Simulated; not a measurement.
# GaHgP: a trial structure relaxed, part 3 of 3

Aim: relax a trial structure of GaHgP and see where it ends.

DFT PBE, scalar-relativistic, plane waves, PAW. Earlier steps stand in the parts before.

### 5 Changed: ecutwfc 40.4 Ry

Input file input.yaml:

```yaml
crystal:
  lattice:
    - [5.0406136, 0.0, 0.0]
    - [0.0, 5.0406136, 0.0]
    - [0.0, 0.0, 5.3981026163]
  atoms:
    - { symbol: Ga, position: [0.5, 0.0, 0.5008924872] }
    - { symbol: Ga, position: [0.0, 0.5, 0.4991075128] }
    - { symbol: Hg, position: [0.0, 0.0, 0.0] }
    - { symbol: Hg, position: [0.5, 0.5, 0.0] }
    - { symbol: P, position: [0.0, 0.0, 0.5] }
    - { symbol: P, position: [0.5, 0.5, 0.5] }
basis:
  ecutwfc: "40.4 Ry"
kpoints:
  mp_grid: { grid: [8, 8, 8] }
hamiltonian:
  xc: pbe
scf:
  occupations: { method: gaussian, width: 0.1 }
output:
  forces: true
  eigenvalues: true
  stress: true
```

On the command line:

```
$ dft run input.yaml --threads 1 --pin off --max-ram 2560MiB --backend cpu --events-out ev --progress --plain --runs-dir out
```

The program printed:

```text
Warning: RAYON_NUM_THREADS=1 ignored (pool sized by the plan → 1); use --threads N
Engine: dft, x86_64-unknown-linux-gnu
Pseudopotentials: kind: paw
Pseudopotential: Ga, paw, valence charge 13, recommended cutoff 420 eV (normal), Ga.paw
Pseudopotential: Hg, paw, valence charge 20, recommended cutoff 420 eV (normal), Hg.paw
Pseudopotential: P, paw, valence charge 5, recommended cutoff 420 eV (normal), P.paw
Functional definition: PBE
  parameter kappa = 0.804
  parameter beta = 0.06672455060314922
  exchange = pbe_x(kappa = kappa, mu = beta*pi^2/3)
  correlation = pbe_c(beta = beta)
Crystal: 6 atoms, lattice volume = 137.154 Å³
Basis set: ecut = 549.6700021689576 eV, 4057 PW (Γ), exchange–correlation on 80×80×90 points (8 copies of the dense FFT grid, shifted against one another)
Bands: 46, of which v1, the nominal top of the filled ones, is band 38 counted from 1 (37 counted from 0)
Symmetry: 16 space group operations
Space group: P4/nmm (ITA 129), of the structure as read, at distance tolerance 5.2e-5 Å
k-points: 75 of 512
Non-local potential: Ga, projectors of the file, l = 0: 2, l = 1: 2, l = 2: 3, l = 3: 1
Non-local potential: Hg, projectors of the file, l = 0: 3, l = 1: 2, l = 2: 2, l = 3: 1
Non-local potential: P, projectors of the file, l = 0: 2, l = 1: 2, l = 2: 2
PAW form: soft (Blöchl's): semilocal exchange-correlation on the pseudo side does not see the compensation charge
PAW one-centre angular grid: Ga, 590 points (default); XC on 64 Gauss nodes
PAW one-centre angular grid: Hg, 590 points (default); XC on 64 Gauss nodes
PAW one-centre angular grid: P, 110 points (default); XC on 64 Gauss nodes
Initial density: superposition of atomic densities (neutral atoms: chi_scale 0, normalization atom), corrected by the library's trained network
Initial wavefunctions: pseudopotential atomic-orbital guess
Functional: x = pbe(κ = 0.804, μ = 0.2195149727645171), c = pbe(β = 0.06672455060314922)
SCF iter   1: F=—  HF=-36703.470912 eV  |F-HF|=—  |Δ(HF+E_count)|=         —  Δρ=2.50e-3  dr2=9.77e-3  ethr=1.77e-3  ⟨swp⟩=7.6  Hψ=13123  notcnv=0  defer=3
preconditioner: auto → Kerker (q_TF=auto, 2.473 Å⁻¹)  [metal: Δε(μ)=0.014 eV  Ē_g=11.938 eV  σ=0.100 eV  W_gap=0.08  n_scr=28 (ndim 8)  ℏωp=24.6 eV  f_vac=0.008  D(μ)=2.41/eV (n_scr^D=18)]
SCF iter   2: F=—  HF=-36703.470470 eV  |F-HF|=—  |Δ(HF+E_count)|=   4.43e-4  Δρ=1.42e-3  dr2=3.47e-3  ethr=1.29e-5  ⟨swp⟩=2.4  Hψ=7011  notcnv=0  defer=4
SCF iter   3: F=—  HF=-36703.470003 eV  |F-HF|=—  |Δ(HF+E_count)|=   4.67e-4  Δρ=2.91e-4  dr2=3.01e-4  ethr=4.56e-6  ⟨swp⟩=2.1  Hψ=4273  notcnv=0  defer=4
SCF iter   4: F=—  HF=-36703.469960 eV  |F-HF|=—  |Δ(HF+E_count)|=   4.29e-5  Δρ=1.68e-4  dr2=1.29e-4  ethr=3.96e-7  ⟨swp⟩=2.0  Hψ=5535  notcnv=0  defer=4
SCF iter   5: F=—  HF=-36703.469926 eV  |F-HF|=—  |Δ(HF+E_count)|=   3.37e-5  Δρ=7.72e-5  dr2=1.75e-5  ethr=1.70e-7  ⟨swp⟩=2.0  Hψ=5525  notcnv=0  defer=4
SCF iter   6: F=—  HF=-36703.469848 eV  |F-HF|=—  |Δ(HF+E_count)|=   7.75e-5  Δρ=2.79e-5  dr2=1.11e-6  ethr=2.30e-8  ⟨swp⟩=2.8  Hψ=5630  notcnv=0  defer=4
SCF iter   7: F=—  HF=-36703.469849 eV  |F-HF|=—  |Δ(HF+E_count)|=   7.51e-7  Δρ=8.30e-6  dr2=1.38e-7  ethr=1.46e-9  ⟨swp⟩=2.0  Hψ=4789  notcnv=0  defer=4
SCF iter   8: F=-36703.469849 eV  HF=-36703.469849 eV  |F-HF|=1.74e-8  |Δ(HF+E_count)|=   8.40e-8  Δρ=3.25e-6  dr2=2.06e-8  ethr=1.32e-10  ⟨swp⟩=9.5  Hψ=15202  notcnv=0
SCF 1 converged in 8 iterations: F = -36703.469849 eV  dr2 = 2.06e-8
SCF converged after 8 iterations
Free energy (F): -36703.469849 eV
Harris-Foulkes:  -36703.469849 eV  (|F-HF|=1.74e-8)
Internal energy: -36703.457749 eV  (E = F + TS)
E sigma→0 (E₀):  -36703.463799 eV
Entropy (-TS):   -0.012100 eV (-2.017 meV/atom)
Fermi energy:    9.494334 eV
--- Per-component energies (eV) ---
  E_band       = -1037.433664
  E_kinetic    = 1576.305295
  E_local      = -10188.930408  (includes V_loc(G=0)·N_el)
  E_nonlocal   = 1059.033941
  E_hartree    = 4497.004410
  E_xc         = -701.088029
  E_vxc        = -760.479716  (∫ρ·V_xc dr)
  E_paw        = -25002.547833  (= ΣΔE_a)
  E_vpaw       = -1717.371373  (= ΣTr[D̂ρ^β])
  E_aug_tail   = 0.000676  (compensation charges beyond the density's cutoff)
  E_ewald      = -7943.235802
  E_smearing   = -0.012100  (= −TS)
  E_closure    = -0.000000  (closes the sum)
  Σ components = -36703.469849   (vs F -36703.469849, Δ=0.00e0)
--- Forces (eV/Å), atoms counted from 1 ---
  atom   1  Ga     0.00000000     0.00000000    -0.00252421
  atom   2  Ga     0.00000000     0.00000000     0.00252421
  atom   3  Hg     0.00000000     0.00000000    -0.00000000
  atom   4  Hg     0.00000000     0.00000000     0.00000000
  atom   5  P      0.00000000     0.00000000     0.00000000
  atom   6  P      0.00000000     0.00000000     0.00000000
  max |Σ_I F_I| component: 0.00e0 eV/Å
--- Stress (GPa, compression-positive) ---
       -0.012198       0.000000       0.000000
        0.000000      -0.012198       0.000000
        0.000000       0.000000      -0.045385
  P = ⅓ Tr σ = -0.0233 GPa (-0.233 kbar)
--- Band table (eV; the first three rows and the last of 75) ---
  k-point 0: bands = ["-105.4281", "-105.4280", "-53.9071", "-53.9065", "-53.8446", "-53.8446", "-53.8408", "-53.8408", "-5.7175", "-5.7030", "-5.5864", "-5.5615", "-5.5615", "-5.5406", "-5.5406", "-5.5044", "-5.4906", "-5.4005", "-3.0578", "-0.4722", "2.3262", "2.3782", "2.4097", "2.5547", "2.5547", "2.8155", "2.8155", "3.0579", "3.2824", "3.5031", "4.2759", "4.2759", "5.0447", "5.0684", "5.2046", "7.3562", "7.5770", "7.5770", "8.5470", "9.0387", "12.1484", "12.2393", "12.2393", "13.8329", "13.9416", "15.0126"]
  k-point 1: bands = ["-105.4281", "-105.4280", "-53.9071", "-53.9065", "-53.8446", "-53.8446", "-53.8408", "-53.8408", "-5.7169", "-5.7019", "-5.5863", "-5.5614", "-5.5614", "-5.5406", "-5.5406", "-5.5044", "-5.4906", "-5.4005", "-3.0178", "-0.4015", "2.3019", "2.3786", "2.4200", "2.5054", "2.5054", "2.8060", "2.8060", "3.0579", "3.2824", "3.3059", "3.9523", "4.3727", "4.3727", "5.0352", "6.5499", "7.0578", "7.6191", "7.6191", "8.5127", "9.7168", "11.8908", "11.8908", "12.0630", "13.8599", "13.9312", "15.4909"]
  k-point 2: bands = ["-105.4281", "-105.4280", "-53.9071", "-53.9066", "-53.8446", "-53.8446", "-53.8408", "-53.8408", "-5.7155", "-5.6993", "-5.5859", "-5.5613", "-5.5613", "-5.5406", "-5.5406", "-5.5043", "-5.4906", "-5.4005", "-2.9152", "-0.2041", "2.1766", "2.3796", "2.4014", "2.4014", "2.4453", "2.7837", "2.7837", "2.8199", "3.0580", "3.1336", "3.2825", "4.5981", "4.5981", "4.9907", "6.7146", "7.7227", "7.7227", "8.0643", "8.5130", "11.0941", "11.2583", "11.2583", "11.8831", "13.9061", "13.9198", "16.2866"]
  k-point 74: bands = ["-105.4281", "-105.4281", "-53.9068", "-53.9068", "-53.8449", "-53.8449", "-53.8406", "-53.8406", "-5.6256", "-5.6256", "-5.5708", "-5.5708", "-5.5402", "-5.5402", "-5.5374", "-5.5374", "-5.4508", "-5.4508", "-1.3215", "-1.3215", "1.2961", "1.2961", "1.9581", "1.9581", "2.5837", "2.5837", "2.8116", "2.8116", "2.8523", "2.8523", "3.2706", "3.2706", "5.0642", "5.0642", "7.7184", "7.7184", "9.6564", "9.6564", "12.6748", "12.6748", "12.7255", "12.7255", "12.8304", "12.8304", "13.4951", "13.4951"]
```

Run time: 39 s. Hardware: 1 thread of Intel Xeon Platinum 8375C at 2.90GHz (Ice Lake), shared host; peak memory 0.8 GiB.

| run | ending | energy change | pressure (GPa) | gap (eV) | force (eV/Å) | cycles | time |
| --- | --- | --- | --- | --- | --- | --- | --- |
| step 4 | converged | 0 | 0.0 | 0.00 | 0.00 | - | 3.5 min |
| variant | converged | -1.3 meV/atom | 0.0 | 0.00 | 0.00 | 8 | 39 s |

Changing the cutoff moves the energy by -1.3 meV/atom. More plane waves (549.67 against 420 eV) lower the energy, so the reference carries about that much basis error.

### 6 Outcome

The summary covers parts 1 to 3. Changes of volume or cell count from the first structure of part 1.

| quantity | value |
| --- | --- |
| symmetry at the end (tolerance 0.05 Å) | space group P4/mmm (No. 123) |
| conventional cell | a = 3.564 Å, b = 3.564 Å, c = 5.398 Å, α = 90.00°, β = 90.00°, γ = 90.00° |
| volume | 22.86 Å³/atom |
| energy over the elements, black P | +0.14 eV/atom |
| gap on the mesh | none (metal) |

The symmetry goes from space group P4/nmm (No. 129) to space group P4/mmm (No. 123) (read at 0.05 Å; 0.001 Å gives P4/nmm (No. 129)), and the volume per atom shrinks by 5.8 % from the first guess. The formation energy is positive, so the separate elements lie lower. No finished test with a distortion of lower symmetry is shown, so the end may be a saddle point. The runs treat Hg without spin-orbit coupling.
